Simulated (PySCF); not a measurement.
# C₂H₂BrFSi: core binding energies at several levels of theory, part 3 of 3

PySCF 2.14.0. Atoms count from 0.

### 8 X-ray photoelectron lines: SCAN, X2C

Job settings and geometry (Å):

```
{"job": {"kind": "xps", "basis": "def2-TZVP"}, "charge": 0, "multiplicity": 1}
C      1.943893     0.497234    -0.206218
C      0.785697     0.159392    -0.052549
Si    -0.942151    -0.335404     0.208722
F     -1.150041    -1.833794    -0.358232
Br    -2.259259     1.015603    -0.928159
H      2.970196     0.789768    -0.346343
H     -1.321219    -0.324758     1.637069
```

Level: delta-SCF UKS SCAN, def2-TZVP on the ionised atom, pcseg-1 elsewhere, spin-free X2C.

What it wrote:

```text
ground state, core basis on atom 0 (C), 114 functions
  cycle   1  E = -3065.92621399  |g| = 6.11e-01
  cycle   2  E = -3065.80857828  |g| = 1.02e+00
  cycle   3  E = -3066.00236825  |g| = 1.55e-01
  cycle   4  E = -3066.00710309  |g| = 4.84e-02
  cycle   5  E = -3066.00727988  |g| = 4.39e-02
  cycle   6  E = -3066.00777831  |g| = 4.89e-03
  cycle   7  E = -3066.00778783  |g| = 9.02e-04
  cycle   8  E = -3066.00778478  |g| = 3.65e-04
  E(ground) = -3066.18264140 Eh
hole in C 1s of atom 0
  cycle   1  E = -3054.72684184  |g| = 1.46e+00
  cycle   2  E = -3049.68996085  |g| = 2.42e+00
  cycle   3  E = -3054.58342701  |g| = 9.80e-01
  cycle   4  E = -3055.00976044  |g| = 7.17e-01
  cycle   5  E = -3055.22744391  |g| = 3.42e-01
  cycle   6  E = -3055.28179233  |g| = 8.05e-02
  cycle   7  E = -3055.28478746  |g| = 5.00e-02
  cycle   8  E = -3055.28607194  |g| = 1.33e-02
  cycle   9  E = -3055.28638511  |g| = 9.19e-03
  cycle  10  E = -3055.28657206  |g| = 6.40e-03
  cycle  11  E = -3055.28669658  |g| = 3.97e-03
  cycle  12  E = -3055.28672826  |g| = 1.33e-03
  cycle  13  E = -3055.28673028  |g| = 6.06e-04
  cycle  14  E = -3055.28673076  |g| = 1.76e-04
  E(ion) = -3055.45974296 Eh   <S^2> = 0.8609   hole on atom = 1.000   binding energy = 291.785 eV
ground state, core basis on atom 1 (C), 114 functions
  cycle   1  E = -3066.00926251  |g| = 3.53e-02
  cycle   2  E = -3066.00698713  |g| = 9.83e-02
  cycle   3  E = -3066.00955609  |g| = 8.47e-03
  cycle   4  E = -3066.00957541  |g| = 2.41e-03
  cycle   5  E = -3066.00957689  |g| = 8.93e-04
  cycle   6  E = -3066.00957545  |g| = 3.21e-04
  E(ground) = -3066.18458069 Eh
hole in C 1s of atom 1
  cycle   1  E = -3054.74761752  |g| = 1.47e+00
  cycle   2  E = -3049.15917224  |g| = 2.54e+00
  cycle   3  E = -3054.27851616  |g| = 1.13e+00
  cycle   4  E = -3055.16439506  |g| = 5.02e-01
  cycle   5  E = -3055.19600192  |g| = 4.39e-01
  cycle   6  E = -3055.29939069  |g| = 4.14e-02
  cycle   7  E = -3055.30091743  |g| = 1.63e-02
  cycle   8  E = -3055.30136705  |g| = 1.12e-02
  cycle   9  E = -3055.30170882  |g| = 8.07e-03
  cycle  10  E = -3055.30191767  |g| = 3.78e-03
  cycle  11  E = -3055.30193838  |g| = 2.69e-03
  cycle  12  E = -3055.30194797  |g| = 2.13e-03
  cycle  13  E = -3055.30195153  |g| = 4.30e-04
  E(ion) = -3055.47510311 Eh   <S^2> = 0.8551   hole on atom = 1.000   binding energy = 291.420 eV
ground state, core basis on atom 2 (Si), 116 functions
  cycle   1  E = -3066.04232308  |g| = 6.75e-02
  cycle   2  E = -3066.03829471  |g| = 1.37e-01
  cycle   3  E = -3066.04275965  |g| = 4.24e-02
  cycle   4  E = -3066.04320590  |g| = 8.53e-03
  cycle   5  E = -3066.04322002  |g| = 1.97e-03
  cycle   6  E = -3066.04322092  |g| = 8.64e-04
  cycle   7  E = -3066.04322000  |g| = 1.12e-04
  E(ground) = -3066.17652775 Eh
hole in Si 1s of atom 2
  cycle   1  E = -2997.00552065  |g| = 2.95e+00
  cycle   2  E = -2996.08446585  |g| = 2.21e+00
  cycle   3  E = -2996.57595192  |g| = 1.43e+00
  cycle   4  E = -2997.72342628  |g| = 6.21e-01
  cycle   5  E = -2997.87407877  |g| = 3.20e-01
  cycle   6  E = -2997.93213417  |g| = 6.54e-02
  cycle   7  E = -2997.93486634  |g| = 2.68e-02
  cycle   8  E = -2997.93538720  |g| = 4.90e-03
  cycle   9  E = -2997.93540245  |g| = 2.19e-03
  cycle  10  E = -2997.93540057  |g| = 1.79e-03
  cycle  11  E = -2997.93540213  |g| = 3.38e-04
  E(ion) = -2998.07639256 Eh   <S^2> = 0.7520   hole on atom = 1.000   binding energy = 1853.099 eV
hole in Si 2p of atom 2
  cycle   1  E = -3061.69042685  |g| = 1.19e+00
  cycle   2  E = -3060.82657641  |g| = 1.55e+00
  cycle   3  E = -3061.61510125  |g| = 8.06e-01
  cycle   4  E = -3061.94521995  |g| = 3.38e-01
  cycle   5  E = -3061.99790494  |g| = 1.26e-01
  cycle   6  E = -3062.00696259  |g| = 2.61e-02
  cycle   7  E = -3062.00737283  |g| = 1.02e-02
  cycle   8  E = -3062.00744366  |g| = 2.20e-03
  cycle   9  E = -3062.00744464  |g| = 1.28e-03
  cycle  10  E = -3062.00744599  |g| = 5.41e-04
  cycle  11  E = -3062.00744601  |g| = 1.23e-04
  E(ion) = -3062.15176273 Eh   <S^2> = 0.7516   hole on atom = 1.003   binding energy = 109.519 eV
  2p3/2 = 109.368 eV   2p1/2 = 109.984 eV
ground state, core basis on atom 3 (F), 114 functions
  cycle   1  E = -3066.04524248  |g| = 7.61e-02
  cycle   2  E = -3066.04347800  |g| = 1.30e-01
  cycle   3  E = -3066.04588857  |g| = 1.71e-02
  cycle   4  E = -3066.04589470  |g| = 1.53e-02
  cycle   5  E = -3066.04595647  |g| = 1.68e-03
  cycle   6  E = -3066.04596038  |g| = 3.86e-04
  E(ground) = -3066.22231527 Eh
hole in F 1s of atom 3
  cycle   1  E = -3039.68590564  |g| = 2.46e+00
  cycle   2  E = -3039.52949989  |g| = 1.89e+00
  cycle   3  E = -3040.32780199  |g| = 6.40e-01
  cycle   4  E = -3040.29124156  |g| = 6.53e-01
  cycle   5  E = -3040.54855496  |g| = 1.16e-01
  cycle   6  E = -3040.55514578  |g| = 4.55e-02
  cycle   7  E = -3040.55649454  |g| = 6.40e-03
  cycle   8  E = -3040.55652005  |g| = 3.38e-03
  cycle   9  E = -3040.55652771  |g| = 9.16e-04
  cycle  10  E = -3040.55652732  |g| = 3.29e-04
  E(ion) = -3040.73895777 Eh   <S^2> = 0.7561   hole on atom = 1.000   binding energy = 693.437 eV
```

Wall time 15 s (1 thread of Arm Neoverse V1, shared host); peak memory 0.53 GiB.

The holes in one table. −ε is the ground-state orbital energy:

| hole | stands for | environment | ΔSCF (eV; 2p as the shell's mean) | −ε (eV) | ⟨S²⟩ |
| --- | --- | --- | --- | --- | --- |
| C1s on C0 | C0 | terminal alkyne carbon | 291.78 (doubtful) | 274.6 | 0.861 |
| C1s on C1 | C1 | alkyne carbon | 291.42 (doubtful) | 274.1 | 0.855 |
| Si1s on Si2 | Si2 | silicon bonded to C, Br, F, H | 1853.10 | 1796.8 | 0.752 |
| Si2p on Si2 | Si2 | silicon bonded to C, Br, F, H | 109.57 | 98.6 | 0.752 |
| F1s on F3 | F3 | fluorine bonded to Si | 693.44 | 666.9 | 0.756 |

Doubtful: the ion did not converge, its hole moved, or its ⟨S²⟩ is well above 0.75.

With the spin-orbit splitting: Si2 2p3/2 109.37, 2p1/2 109.98 eV. The table gives each 2p level as the mean over the whole 2p shell (two parts 2p3/2, one part 2p1/2), which differs a little from the single hole in the log.

### 9 Core holes by ΔSCF: SCAN, non-relativistic

The job, as its differences from that of step 8:

```diff
@@ -1,2 +1,2 @@
-{"job": {"kind": "xps", "basis": "def2-TZVP"}, "charge": 0, "multiplicity": 1}
+{"job": {"kind": "xps", "x2c": false}, "charge": 0, "multiplicity": 1}
 C      1.943893     0.497234    -0.206218
```

Method: delta-SCF UKS SCAN, pcX-2 on the ionised atom, pcseg-1 elsewhere, non-relativistic.

What it wrote:

```text
ground state, core basis on atom 0 (C), 128 functions
  cycle   1  E = -3040.46904075  |g| = 6.05e-01
  cycle   2  E = -3040.35243856  |g| = 1.01e+00
  cycle   3  E = -3040.54128106  |g| = 1.52e-01
  cycle   4  E = -3040.54569107  |g| = 5.20e-02
  cycle   5  E = -3040.54585314  |g| = 4.83e-02
  cycle   6  E = -3040.54645115  |g| = 4.25e-03
  cycle   7  E = -3040.54645833  |g| = 8.81e-04
  cycle   8  E = -3040.54645898  |g| = 2.63e-04
  E(ground) = -3040.71909836 Eh
hole in C 1s of atom 0
  cycle   1  E = -3029.26713928  |g| = 1.50e+00
  cycle   2  E = -3024.19987181  |g| = 2.60e+00
  cycle   3  E = -3029.19978867  |g| = 9.55e-01
  cycle   4  E = -3029.55027194  |g| = 7.62e-01
  cycle   5  E = -3029.79307330  |g| = 3.28e-01
  cycle   6  E = -3029.84031699  |g| = 8.20e-02
  cycle   7  E = -3029.84326053  |g| = 4.86e-02
  cycle   8  E = -3029.84457645  |g| = 1.52e-02
  cycle   9  E = -3029.84490643  |g| = 1.11e-02
  cycle  10  E = -3029.84510333  |g| = 6.77e-03
  cycle  11  E = -3029.84523284  |g| = 3.71e-03
  cycle  12  E = -3029.84525761  |g| = 1.40e-03
  cycle  13  E = -3029.84526057  |g| = 4.53e-04
  E(ion) = -3030.01633900 Eh   <S^2> = 0.8712   hole on atom = 1.000   binding energy = 291.237 eV
ground state, core basis on atom 1 (C), 128 functions
  cycle   1  E = -3040.54745196  |g| = 5.02e-02
  cycle   2  E = -3040.54546611  |g| = 9.23e-02
  cycle   3  E = -3040.54747738  |g| = 2.98e-02
  cycle   4  E = -3040.54771445  |g| = 7.12e-03
  cycle   5  E = -3040.54772634  |g| = 1.35e-03
  cycle   6  E = -3040.54772606  |g| = 3.80e-04
  E(ground) = -3040.72053083 Eh
hole in C 1s of atom 1
  cycle   1  E = -3029.28854880  |g| = 1.51e+00
  cycle   2  E = -3023.65788609  |g| = 2.71e+00
  cycle   3  E = -3028.97395148  |g| = 1.06e+00
  cycle   4  E = -3029.70195698  |g| = 5.70e-01
  cycle   5  E = -3029.77659012  |g| = 4.03e-01
  cycle   6  E = -3029.85731025  |g| = 5.11e-02
  cycle   7  E = -3029.85932281  |g| = 2.24e-02
  cycle   8  E = -3029.85998170  |g| = 1.27e-02
  cycle   9  E = -3029.86036191  |g| = 7.91e-03
  cycle  10  E = -3029.86052082  |g| = 5.73e-03
  cycle  11  E = -3029.86056514  |g| = 4.21e-03
  cycle  12  E = -3029.86058275  |g| = 9.85e-04
  cycle  13  E = -3029.86058110  |g| = 3.36e-04
  E(ion) = -3030.03166275 Eh   <S^2> = 0.8634   hole on atom = 1.000   binding energy = 290.859 eV
ground state, core basis on atom 2 (Si), 139 functions
  cycle   1  E = -3040.59065010  |g| = 4.86e-02
  cycle   2  E = -3040.58855186  |g| = 9.64e-02
  cycle   3  E = -3040.59088415  |g| = 3.03e-02
  cycle   4  E = -3040.59111540  |g| = 6.30e-03
  cycle   5  E = -3040.59112334  |g| = 1.60e-03
  cycle   6  E = -3040.59112375  |g| = 2.96e-04
  E(ground) = -3040.72327727 Eh
hole in Si 1s of atom 2
  cycle   1  E = -2971.74096888  |g| = 4.32e+00
  cycle   2  E = -2970.84500670  |g| = 2.56e+00
  cycle   3  E = -2971.05518777  |g| = 1.63e+00
  cycle   4  E = -2972.44900070  |g| = 7.75e-01
  cycle   5  E = -2972.69271166  |g| = 4.00e-01
  cycle   6  E = -2972.78092453  |g| = 8.29e-02
  cycle   7  E = -2972.78468158  |g| = 3.98e-02
  cycle   8  E = -2972.78583593  |g| = 7.95e-03
  cycle   9  E = -2972.78587048  |g| = 3.60e-03
  cycle  10  E = -2972.78587445  |g| = 2.35e-03
  cycle  11  E = -2972.78587428  |g| = 4.06e-04
  E(ion) = -2972.92482204 Eh   <S^2> = 0.7524   hole on atom = 1.000   binding energy = 1844.890 eV
hole in Si 2p of atom 2
  cycle   1  E = -3036.24147606  |g| = 1.24e+00
  cycle   2  E = -3035.39022871  |g| = 1.60e+00
  cycle   3  E = -3036.18401340  |g| = 7.98e-01
  cycle   4  E = -3036.50155277  |g| = 3.39e-01
  cycle   5  E = -3036.55338980  |g| = 1.33e-01
  cycle   6  E = -3036.56339846  |g| = 2.56e-02
  cycle   7  E = -3036.56376424  |g| = 1.13e-02
  cycle   8  E = -3036.56384801  |g| = 2.78e-03
  cycle   9  E = -3036.56385257  |g| = 1.17e-03
  cycle  10  E = -3036.56385452  |g| = 7.00e-04
  cycle  11  E = -3036.56385443  |g| = 1.37e-04
  E(ion) = -3036.70630473 Eh   <S^2> = 0.7519   hole on atom = 1.003   binding energy = 109.307 eV
  2p3/2 = 109.152 eV   2p1/2 = 109.774 eV
ground state, core basis on atom 3 (F), 128 functions
  cycle   1  E = -3040.58429258  |g| = 7.13e-02
  cycle   2  E = -3040.58352311  |g| = 8.57e-02
  cycle   3  E = -3040.58449696  |g| = 3.02e-02
  cycle   4  E = -3040.58452136  |g| = 2.29e-02
  cycle   5  E = -3040.58465978  |g| = 3.16e-03
  cycle   6  E = -3040.58466210  |g| = 5.70e-04
  cycle   7  E = -3040.58466276  |g| = 9.04e-05
  E(ground) = -3040.75949375 Eh
hole in F 1s of atom 3
  cycle   1  E = -3014.25129211  |g| = 2.58e+00
  cycle   2  E = -3014.06627443  |g| = 2.16e+00
  cycle   3  E = -3014.95499964  |g| = 5.90e-01
  cycle   4  E = -3014.84636193  |g| = 6.89e-01
  cycle   5  E = -3015.13992103  |g| = 1.11e-01
  cycle   6  E = -3015.14566271  |g| = 4.76e-02
  cycle   7  E = -3015.14714816  |g| = 6.85e-03
  cycle   8  E = -3015.14717508  |g| = 3.38e-03
  cycle   9  E = -3015.14718151  |g| = 9.86e-04
  cycle  10  E = -3015.14718130  |g| = 3.51e-04
  E(ion) = -3015.32776599 Eh   <S^2> = 0.7568   hole on atom = 1.000   binding energy = 692.033 eV
```

Wall time 16 s (1 thread of Arm Neoverse V1, shared host); peak memory 0.53 GiB.

Binding energies by hole, beside the orbital energy of the ground state; the difference holds orbital relaxation and, for a density functional, its self-interaction error:

| hole | stands for | environment | ΔSCF (eV; 2p as the shell's mean) | −ε (eV) | ⟨S²⟩ |
| --- | --- | --- | --- | --- | --- |
| C1s on C0 | C0 | terminal alkyne carbon | 291.24 (doubtful) | 274.6 | 0.871 |
| C1s on C1 | C1 | alkyne carbon | 290.86 (doubtful) | 274.0 | 0.863 |
| Si1s on Si2 | Si2 | silicon bonded to C, Br, F, H | 1844.89 | 1791.7 | 0.752 |
| Si2p on Si2 | Si2 | silicon bonded to C, Br, F, H | 109.36 | 98.5 | 0.752 |
| F1s on F3 | F3 | fluorine bonded to Si | 692.03 | 666.2 | 0.757 |

Doubtful: the ion did not converge, its hole moved, or its ⟨S²⟩ is well above 0.75.

With the spin-orbit splitting: Si2 2p3/2 109.15, 2p1/2 109.77 eV. The table gives each 2p level as the mean over the whole 2p shell (two parts 2p3/2, one part 2p1/2), which differs a little from the single hole in the log.

### 10 Outcome

This closing draws on all 3 parts.

| quantity | value |
| --- | --- |
| Si1s binding energies, SCAN/pcX-2 | Si2 1849.24 eV |
| Si2p binding energies, SCAN/pcX-2 | Si2 109.31 eV |
| F1s binding energies, SCAN/pcX-2 | F3 692.67 eV |
| C1s binding energies, B3LYP/pcX-2 | C0 291.50, C1 291.08 eV |
| Si1s binding energies, B3LYP/pcX-2 | Si2 1847.89 eV |
| Si2p binding energies, B3LYP/pcX-2 | Si2 109.29 eV |
| F1s binding energies, B3LYP/pcX-2 | F3 692.34 eV |
| C1s binding energies, PBE0/pcX-2 | C0 290.97, C1 290.58 eV |
| Si1s binding energies, PBE0/pcX-2 | Si2 1847.09 eV |
| Si2p binding energies, PBE0/pcX-2 | Si2 109.00 eV |
| F1s binding energies, PBE0/pcX-2 | F3 691.73 eV |
| C1s binding energies, PBE/pcX-2 | C0 290.46, C1 290.14 eV |
| Si1s binding energies, PBE/pcX-2 | Si2 1845.70 eV |
| Si2p binding energies, PBE/pcX-2 | Si2 108.46 eV |
| F1s binding energies, PBE/pcX-2 | F3 691.43 eV |
| Si1s binding energies, HF/pcX-2 | Si2 1850.61 eV |
| Si2p binding energies, HF/pcX-2 | Si2 109.20 eV |
| F1s binding energies, HF/pcX-2 | F3 691.93 eV |
| Si1s binding energies, SCAN/pcX-1 | Si2 1849.43 eV |
| Si2p binding energies, SCAN/pcX-1 | Si2 109.62 eV |
| F1s binding energies, SCAN/pcX-1 | F3 692.90 eV |
| Si1s binding energies, SCAN/def2-TZVP | Si2 1853.10 eV |
| Si2p binding energies, SCAN/def2-TZVP | Si2 109.57 eV |
| F1s binding energies, SCAN/def2-TZVP | F3 693.44 eV |
| Si1s binding energies, SCAN/pcX-2, non-relativistic | Si2 1844.89 eV |
| Si2p binding energies, SCAN/pcX-2, non-relativistic | Si2 109.36 eV |
| F1s binding energies, SCAN/pcX-2, non-relativistic | F3 692.03 eV |

**Reading.** Single values in the summary come from the first sound run of each kind (SCAN/pcX-2), which need not be the best level. At B3LYP/pcX-2: The C1s levels kept as sound span 0.42 eV, from C1 (alkyne carbon) up to C0 (terminal alkyne carbon). At PBE0/pcX-2: C0 (terminal alkyne carbon) binds its C1s electron 0.39 eV more tightly than C1 (alkyne carbon). At PBE/pcX-2: The C1s levels kept as sound span 0.32 eV, from C1 (alkyne carbon) up to C0 (terminal alkyne carbon).
